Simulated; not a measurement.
# MnPdC4N4: from a guess to a relaxed structure, part 2 of 3

Aim: relax a trial structure of MnPdC4N4 and see where it ends.

DFT PBE, scalar-relativistic, plane waves, PAW.

**4. Full relaxation**

The end of the coarse run is made exact in the group found at a tolerance of 0.06 Å and reduced to its primitive cell.

File input.yaml:

```yaml
crystal:
  lattice:
    - [5.9628123086, 0.0, 0.0]
    - [0.0, 5.9628123086, 0.0]
    - [0.0, 0.0, 5.9628123086]
  atoms:
    - { symbol: Mn, position: [0.5, 0.5, 0.5], spin: 3.76 }
    - { symbol: Pd, position: [0.0, 0.0, 0.0], spin: -0.61 }
    - { symbol: C, position: [0.1960607463, 0.1960607463, 0.1960607463] }
    - { symbol: C, position: [0.1960607463, 0.8039392537, 0.8039392537] }
    - { symbol: C, position: [0.8039392537, 0.1960607463, 0.8039392537] }
    - { symbol: C, position: [0.8039392537, 0.8039392537, 0.1960607463] }
    - { symbol: "N", position: [0.3101014705, 0.3101014705, 0.3101014705] }
    - { symbol: "N", position: [0.3101014705, 0.6898985295, 0.6898985295] }
    - { symbol: "N", position: [0.6898985295, 0.3101014705, 0.6898985295] }
    - { symbol: "N", position: [0.6898985295, 0.6898985295, 0.3101014705] }
basis:
  ecutwfc: 420
kpoints:
  mp_grid: { grid: [6, 6, 6] }
hamiltonian:
  xc: pbe
scf:
  occupations: { method: gaussian, width: 0.1 }
output:
  forces: true
  stress: true
  eigenvalues: true
  populations: true
magnetization:
  spin_polarized: true
relax:
  adjacent_minimum: "off"
  f_tol: 0.01
  max_steps: 80
  cell: { stress_tol: 0.05 }
```

On the command line:

```sh
> dft run input.yaml --threads 1 --pin off --max-ram 2560MiB --backend cpu --events-out ev --progress --plain --runs-dir out
```

The program printed:

```text
Warning: RAYON_NUM_THREADS=1 ignored (pool sized by the plan → 1); use --threads N
Engine: dft, x86_64-unknown-linux-gnu
Pseudopotentials: kind: paw
Pseudopotential: Mn, paw, valence charge 15, recommended cutoff 420 eV (normal), Mn.paw
Pseudopotential: Pd, paw, valence charge 18, recommended cutoff 420 eV (normal), Pd.paw
Pseudopotential: C, paw, valence charge 4, recommended cutoff 420 eV (normal), C.paw
Pseudopotential: N, paw, valence charge 5, recommended cutoff 420 eV (normal), N.paw
Functional definition: PBE
  parameter kappa = 0.804
  parameter beta = 0.06672455060314922
  exchange = pbe_x(kappa = kappa, mu = beta*pi^2/3)
  correlation = pbe_c(beta = beta)
Crystal: 10 atoms, lattice volume = 212.009 Å³
Basis set: ecut = 420 eV, 4139 PW (Γ), exchange–correlation on 80×80×80 points (8 copies of the dense FFT grid, shifted against one another)
Bands: 47, of which v1, the nominal top of the filled ones, is band 35 counted from 1 (34 counted from 0)
Symmetry: 24 space group operations
Space group: P-43m (ITA 215), of the structure as read, at distance tolerance 6.0e-5 Å
Magnetic group: BNS 215.70 (UNI 1572), of the structure as read, at distance tolerance 6.0e-5 Å
k-points: 20 of 216 (time reversal used)
Non-local potential: Mn, projectors of the file, l = 0: 3, l = 1: 2, l = 2: 3, l = 3: 1
Non-local potential: Pd, projectors of the file, l = 0: 2, l = 1: 2, l = 2: 2, l = 3: 1
Non-local potential: C, projectors of the file, l = 0: 2, l = 1: 2, l = 2: 1
Non-local potential: N, projectors of the file, l = 0: 2, l = 1: 2, l = 2: 1
PAW form: soft (Blöchl's): semilocal exchange-correlation on the pseudo side does not see the compensation charge
PAW one-centre angular grid: Mn, 590 points (default); XC on 64 Gauss nodes
PAW one-centre angular grid: Pd, 590 points (default); XC on 64 Gauss nodes
PAW one-centre angular grid: C, 110 points (default); XC on 64 Gauss nodes
PAW one-centre angular grid: N, 110 points (default); XC on 64 Gauss nodes
Initial density: superposition of atomic densities (chi_scale 0.1, normalization cell, long waves kept (reshape's long-wave potential 0.04 eV rms))
Starting moments: Σ|m| = 4.37 μB on 2 of 10 sites
Initial wavefunctions: pseudopotential atomic-orbital guess
Functional: x = pbe(κ = 0.804, μ = 0.2195149727645171), c = pbe(β = 0.06672455060314922)
SCF iter   1: F=—  HF=-13414.009365 eV  |F-HF|=—  |Δ(HF+E_count)|=         —  Δρ=9.14e-2 (↑9.14e-2 ↓8.55e-2)  dr2=1.07e2  dr2_m=2.24e-1  M=2.338 μB ∫|m|=4.695 μB  β_m=0.30  ethr=3.10e-3  ⟨swp⟩=6.0  Hψ=7643  notcnv=0  defer=8
Mixer restart at iter 1: flushing history
preconditioner: auto → none  [metal: Δε(μ)=0.006 eV  Ē_g=10.606 eV  σ=0.100 eV  W_gap=0.04  n_scr=32 (ndim 8)  ℏωp=18.6 eV  f_vac=0.258  D(μ)=13.29/eV (n_scr^D=146)  sad-step TF]
SCF iter   2: F=—  HF=-13408.240031 eV  |F-HF|=—  |Δ(HF+E_count)|=    5.77e0  Δρ=3.33e-2 (↑2.94e-2 ↓3.33e-2)  dr2=5.46e0  dr2_m=2.40e-1  M=3.000 μB ∫|m|=5.201 μB  β_m=0.30  ethr=3.10e-3  ⟨swp⟩=4.8  Hψ=4692  notcnv=0  defer=143
SCF iter   3: F=—  HF=-13406.733367 eV  |F-HF|=—  |Δ(HF+E_count)|=    1.51e0  Δρ=1.96e-2 (↑1.84e-2 ↓1.96e-2)  dr2=1.47e0  dr2_m=1.40e-1  M=3.000 μB ∫|m|=5.328 μB  β_m=0.41  ethr=3.10e-3  ⟨swp⟩=2.0  Hψ=3802  notcnv=0  defer=200
SCF iter   4: F=—  HF=-13406.456907 eV  |F-HF|=—  |Δ(HF+E_count)|=   2.76e-1  Δρ=1.33e-2 (↑1.33e-2 ↓9.75e-3)  dr2=1.13e0  dr2_m=9.12e-2  M=3.000 μB ∫|m|=5.513 μB  β_m=0.36  ethr=2.14e-3  ⟨swp⟩=2.5  Hψ=3487  notcnv=0  defer=203
SCF iter   5: F=—  HF=-13406.303622 eV  |F-HF|=—  |Δ(HF+E_count)|=   1.53e-1  Δρ=4.34e-3 (↑3.44e-3 ↓4.34e-3)  dr2=6.59e-2  dr2_m=8.18e-3  M=3.000 μB ∫|m|=5.445 μB  β_m=0.40  ethr=1.63e-3  ⟨swp⟩=3.5  Hψ=3437  notcnv=0  defer=203
SCF iter   6: F=—  HF=-13406.325848 eV  |F-HF|=—  |Δ(HF+E_count)|=         —  Δρ=2.63e-3 (↑2.28e-3 ↓2.63e-3)  dr2=8.16e-3  dr2_m=9.33e-3  M=3.000 μB ∫|m|=5.556 μB  β_m=0.40  ethr=9.55e-5  ⟨swp⟩=2.0  Hψ=2441  notcnv=0  defer=203
Mixer restart at iter 6: flushing history
SCF iter   7: F=—  HF=-13406.332894 eV  |F-HF|=—  |Δ(HF+E_count)|=   7.05e-3  Δρ=2.14e-3 (↑2.14e-3 ↓2.02e-3)  dr2=8.92e-3  dr2_m=7.09e-3  M=3.000 μB ∫|m|=5.604 μB  β_m=0.52  ethr=1.18e-5  ⟨swp⟩=2.4  Hψ=2916  notcnv=0  defer=203
SCF iter   8: F=—  HF=-13406.336027 eV  |F-HF|=—  |Δ(HF+E_count)|=   3.13e-3  Δρ=2.55e-3 (↑2.55e-3 ↓1.37e-3)  dr2=6.02e-2  dr2_m=1.02e-3  M=3.000 μB ∫|m|=5.543 μB  β_m=0.24  ethr=1.18e-5  ⟨swp⟩=2.0  Hψ=3195  notcnv=0  defer=203  recentre
SCF iter   9: F=—  HF=-13406.333931 eV  |F-HF|=—  |Δ(HF+E_count)|=   2.10e-3  Δρ=1.21e-3 (↑1.21e-3 ↓8.51e-4)  dr2=5.06e-4  dr2_m=1.94e-3  M=3.000 μB ∫|m|=5.611 μB  β_m=0.29  ethr=1.18e-5  ⟨swp⟩=2.0  Hψ=2938  notcnv=0  defer=203
SCF iter  10: F=—  HF=-13406.334501 eV  |F-HF|=—  |Δ(HF+E_count)|=   5.70e-4  Δρ=1.87e-4 (↑1.87e-4 ↓1.81e-4)  dr2=2.98e-5  dr2_m=5.06e-5  M=3.000 μB ∫|m|=5.625 μB  β_m=0.64  ethr=7.33e-7  ⟨swp⟩=2.0  Hψ=3531  notcnv=0  defer=203
SCF iter  11: F=—  HF=-13406.334592 eV  |F-HF|=—  |Δ(HF+E_count)|=         —  Δρ=9.45e-5 (↑7.05e-5 ↓9.45e-5)  dr2=1.07e-5  dr2_m=1.11e-5  M=3.000 μB ∫|m|=5.631 μB  β_m=0.64  ethr=4.32e-8  ⟨swp⟩=2.0  Hψ=3231  notcnv=0  defer=203
Mixer restart at iter 11: flushing history
SCF iter  12: F=—  HF=-13406.334599 eV  |F-HF|=—  |Δ(HF+E_count)|=   6.45e-6  Δρ=1.03e-4 (↑1.03e-4 ↓5.11e-5)  dr2=4.16e-5  dr2_m=6.38e-6  M=3.000 μB ∫|m|=5.634 μB  β_m=0.55  ethr=1.54e-8  ⟨swp⟩=2.0  Hψ=3293  notcnv=0  defer=203
SCF iter  13: F=—  HF=-13406.334597 eV  |F-HF|=—  |Δ(HF+E_count)|=   1.93e-6  Δρ=9.08e-5 (↑9.08e-5 ↓3.28e-5)  dr2=3.46e-5  dr2_m=4.55e-6  M=3.000 μB ∫|m|=5.632 μB  β_m=0.43  ethr=1.54e-8  ⟨swp⟩=2.0  Hψ=3293  notcnv=0  defer=203
SCF iter  14: F=—  HF=-13406.334597 eV  |F-HF|=—  |Δ(HF+E_count)|=   5.34e-7  Δρ=3.55e-5 (↑2.72e-5 ↓3.55e-5)  dr2=4.36e-6  dr2_m=1.14e-6  M=3.000 μB ∫|m|=5.634 μB  β_m=0.39  ethr=1.54e-8  ⟨swp⟩=2.0  Hψ=2749  notcnv=0  defer=203
SCF iter  15: F=—  HF=-13406.334597 eV  |F-HF|=—  |Δ(HF+E_count)|=   2.14e-7  Δρ=1.26e-5 (↑1.10e-5 ↓1.26e-5)  dr2=2.31e-7  dr2_m=2.17e-7  M=3.000 μB ∫|m|=5.635 μB  β_m=0.39  ethr=6.32e-9  ⟨swp⟩=2.0  Hψ=2791  notcnv=0  defer=203
SCF iter  16: F=—  HF=-13406.334597 eV  |F-HF|=—  |Δ(HF+E_count)|=   7.12e-8  Δρ=4.75e-6 (↑4.75e-6 ↓4.19e-6)  dr2=1.00e-8  dr2_m=3.38e-8  M=3.000 μB ∫|m|=5.635 μB  β_m=0.50  ethr=3.35e-10  ⟨swp⟩=2.2  Hψ=3004  notcnv=0  defer=203
SCF iter  17: F=-13406.334597 eV  HF=-13406.334597 eV  |F-HF|=2.08e-8  |Δ(HF+E_count)|=   3.50e-8  Δρ=2.36e-6 (↑2.36e-6 ↓1.90e-6)  dr2=2.57e-8  dr2_m=3.26e-9  M=3.000 μB ∫|m|=5.635 μB  ethr=1.46e-11  ⟨swp⟩=9.7  Hψ=9258  notcnv=0
SCF 1 converged in 17 iterations: F = -13406.334597 eV  dr2 = 2.57e-8
relax step   1: F+E_penalty+E_count = -13406.33459728 eV  Δ(F+E_penalty+E_count) = +0.000e0 eV  max|allowed force component| = 4.577e-2 eV/Å  Δτ_max = 0.0000 Å  P = +0.222 GPa  Ω = 212.009 Å³  (17 SCF iters, dr2 threshold 1.00e-7 eV, accepted)
[... 16 lines left out ...]
relax step   2: F+E_penalty+E_count = -13406.33463835 eV  Δ(F+E_penalty+E_count) = -4.106e-5 eV  max|allowed force component| = 1.681e-2 eV/Å  Δτ_max = 0.0023 Å  P = +0.057 GPa  Ω = 212.495 Å³  energy of the carried Pulay correction = -8.549e-4 eV  (9 SCF iters, dr2 threshold 1.31e-7 eV, accepted)
[... 13 lines left out ...]
relax step   3: F+E_penalty+E_count = -13406.33430187 eV  Δ(F+E_penalty+E_count) = +3.365e-4 eV  max|allowed force component| = 2.877e-3 eV/Å  Δτ_max = 0.0018 Å  P = +0.001 GPa  Ω = 212.784 Å³  energy of the carried Pulay correction = -1.362e-3 eV  (9 SCF iters, dr2 threshold 1.77e-8 eV, accepted)
[... 14 lines left out ...]
relax step   4: F+E_penalty+E_count = -13406.33550625 eV  Δ(F+E_penalty+E_count) = -1.204e-3 eV  max|allowed force component| = 2.948e-3 eV/Å  Δτ_max = 0.0000 Å  P = +0.011 GPa  Ω = 212.784 Å³  stress off target by 1.10e-2 GPa  SCF on the basis re-selected at this cell (its energy is not comparable with the rows above)  (10 SCF iters)
basis re-selected at this cell: Δ(F+E_penalty+E_count) = -1.204e-3 eV, ΔP = +0.010 GPa vs the last step (what re-selecting the basis moved, of the pressure what is left beyond the Pulay correction that the steps carried, after the strain that the cell walked since its last selection, with what the two solves' SCF thresholds leave and, on support functions, any second-order correction that the steps lacked; it is no measure of the basis error at this ecutwfc). This SCF's stress stands 1.10e-2 GPa from its target on what of the cell is left free (relax.cell.stress_tol is 5.00e-2 GPa) and its largest allowed force component is 2.95e-3 eV/Å (relax.f_tol is 1.00e-2 eV/Å): within both
SCF converged after 10 iterations
Magnetization: 3.0000 μB (36.0000 up, 33.0000 down)
Absolute magnetization: 5.6456 μB (∫|ρ↑−ρ↓|, with the PAW one-centre terms)
Spin contamination: 1.3411 ħ² per cell (⟨S²⟩ above its minimum at these occupations)
Per-site moments (μB) at R_I (Å): [(3.4137956869821173, 0.8086853448368202), (-0.5633448133564173, 0.8379460879306104), (0.0005488120999544044, 0.48608955559051203), (0.0005488120999545416, 0.4860895555905115), (0.0005488120999545266, 0.4860895555905115), (0.0005488120999544492, 0.4860895555905115), (-0.03184658329169266, 0.48608955559051203), (-0.03184658329169253, 0.4860895555905115), (-0.03184658329169261, 0.4860895555905115), (-0.03184658329169254, 0.4860895555905115)]
Free energy (F): -13406.335506 eV
Harris-Foulkes:  -13406.335506 eV  (|F-HF|=1.46e-11)
Internal energy: -13406.301694 eV  (E = F + TS)
E sigma→0 (E₀):  -13406.318600 eV
Entropy (-TS):   -0.033812 eV (-3.381 meV/atom)
Fermi energy:    0.955267 eV
--- Per-component energies (eV) ---
  E_band       = -1171.990463
  E_kinetic    = 1655.422257
  E_local      = -9649.650844  (includes V_loc(G=0)·N_el)
  E_nonlocal   = 763.669939
  E_hartree    = 3830.850784
  E_xc         = -696.492170
  E_vxc        = -874.848400  (∫ρ·V_xc dr)
  E_paw        = -5955.459932  (= ΣΔE_a)
  E_vpaw       = -728.285274  (= ΣTr[D̂ρ^β])
  E_aug_tail   = 0.000623  (compensation charges beyond the density's cutoff)
  E_ewald      = -3354.642352
  E_smearing   = -0.033812  (= −TS)
  E_closure    = -0.000000  (closes the sum)
  Σ components = -13406.335506   (vs F -13406.335506, Δ=0.00e0)
--- Forces (eV/Å), atoms counted from 1 ---
  atom   1  Mn    -0.00000000    -0.00000000    -0.00000000
  atom   2  Pd     0.00000000     0.00000000     0.00000000
  atom   3  C      0.00279909     0.00279909     0.00279909
  atom   4  C      0.00279909    -0.00279909    -0.00279909
  atom   5  C     -0.00279909     0.00279909    -0.00279909
  atom   6  C     -0.00279909    -0.00279909     0.00279909
  atom   7  N     -0.00294820    -0.00294820    -0.00294820
  atom   8  N     -0.00294820     0.00294820     0.00294820
  atom   9  N      0.00294820    -0.00294820     0.00294820
  atom  10  N      0.00294820     0.00294820    -0.00294820
  max |Σ_I F_I| component: 9.54e-18 eV/Å
--- Stress (GPa, compression-positive) ---
        0.010972      -0.000000      -0.000000
       -0.000000       0.010972      -0.000000
       -0.000000      -0.000000       0.010972
  P = ⅓ Tr σ = 0.0110 GPa (0.110 kbar)
--- Band table (eV; the first three rows and the last of 40) ---
  k-point 0 ↑: bands = ["-83.7273", "-80.4071", "-49.4090", "-49.4090", "-49.4090", "-49.1306", "-49.1306", "-49.1306", "-16.4694", "-16.3504", "-16.3504", "-16.3504", "-7.0191", "-6.2968", "-6.2968", "-6.2968", "-4.5437", "-4.1878", "-4.1878", "-4.1878", "-3.6021", "-3.6021", "-2.7528", "-2.7528", "-2.7528", "-2.3146", "-2.3146", "-2.3146", "-1.8322", "-1.8322", "-0.4095", "-0.4095", "0.1655", "0.1655", "0.1655", "0.7424", "0.7424", "0.7424", "5.6000", "5.6000", "5.6000", "6.1183", "6.1183", "6.3723", "6.3723", "6.3723", "6.4592"]
[... 3 lines left out ...]
--- Relaxed structure (3 steps of the walk, 3 accepted, 1 SCFs on fresh bases) ---
  F+E_penalty+E_count = -13406.33550625 eV   max|allowed force component| = 2.948e-3 eV/Å   (the final SCF, on the basis selected at the relaxed cell)
  cell:  # Å, volume = 212.7837 Å³
    - [5.970070481138534, -2.307103579213876e-34, 6.7407548053553255e-34]
    - [1.8657446336251345e-34, 5.970070481138534, -7.864213939581212e-34]
    - [7.061743129419865e-34, -7.864213939581212e-34, 5.970070481138534]
  atoms:
    - { symbol: Mn, position: [0.5, 0.5, 0.5] }
    - { symbol: Pd, position: [2.363755139832791e-20, -3.6365463689735176e-21, -3.636546368973547e-21] }
    - { symbol: C, position: [0.19645000272064997, 0.19645000272064997, 0.19645000272064997] }
    - { symbol: C, position: [0.19645000272064997, 0.8035499972793498, 0.8035499972793498] }
    - { symbol: C, position: [0.8035499972793498, 0.19645000272064997, 0.8035499972793498] }
    - { symbol: C, position: [0.8035499972793498, 0.8035499972793498, 0.19645000272064997] }
    - { symbol: N, position: [0.31040995300105906, 0.31040995300105906, 0.31040995300105906] }
    - { symbol: N, position: [0.31040995300105906, 0.689590046998941, 0.689590046998941] }
    - { symbol: N, position: [0.689590046998941, 0.31040995300105906, 0.689590046998941] }
    - { symbol: N, position: [0.689590046998941, 0.689590046998941, 0.31040995300105906] }
--- Löwdin populations: 10 sites ---
  site symbol       q [e]    m [muB]
     0     Mn     13.7229     4.0122
     1     Pd     16.6312    -0.6589
     2      C      4.1764    -0.0478
     3      C      4.1764    -0.0478
     4      C      4.1764    -0.0478
     5      C      4.1764    -0.0478
     6      N      5.3140    -0.0403
     7      N      5.3140    -0.0403
     8      N      5.3140    -0.0403
     9      N      5.3140    -0.0403
  spilling = 0.009920 (of n_electrons = 69.000000)
```

Run time: 56 s. Hardware: 1 thread of AMD EPYC 9R45 (Zen 5), shared host; peak memory 0.69 GiB.

Step by step:

| step | E - E(step 1) (eV/cell) | largest force component (eV/Å) | pressure (GPa) | volume (Å³) |
| --- | --- | --- | --- | --- |
| 1 | 0.0000 | 0.0458 | 0.22 | 212.01 |
| 2 | 0.0000 | 0.0168 | 0.06 | 212.49 |
| 3 | 0.0003 | 0.0029 | 0.00 | 212.78 |
| 4 | -0.0009 | 0.0029 | 0.01 | 212.78 |

Step 1 is the start. Step 4 repeats the geometry before it on a plane-wave basis chosen anew for that cell, so its energy need not be comparable with the rows above.

|  | before | after | change |
| --- | --- | --- | --- |
| a (Å) | 5.963 | 5.970 | +0.1 % |
| b (Å) | 5.963 | 5.970 | +0.1 % |
| c (Å) | 5.963 | 5.970 | +0.1 % |
| volume (Å³/atom) | 21.20 | 21.28 | +0.4 % |
| shortest distance (Å) | 1.178 | 1.178 | +0.1 % |
| space group (0.01 Å) | P-43m | P-43m | same |

The run keeps the 24 symmetry operations of the start, so it could not have lowered the symmetry.

Per atom:

```
atom  moment in the atom's sphere (μB)  Löwdin electrons
 Mn1                              3.41             13.72
 Pd2                             -0.56             16.63
  C3                              0.00              4.18
  C4                              0.00              4.18
  C5                              0.00              4.18
  C6                              0.00              4.18
  N7                             -0.03              5.31
  N8                             -0.03              5.31
  N9                             -0.03              5.31
 N10                             -0.03              5.31
```

The Löwdin counts miss 0.68 of the 69 electrons, which the atomic orbitals do not span, so they are no charges.

[end of part 2 of 3]
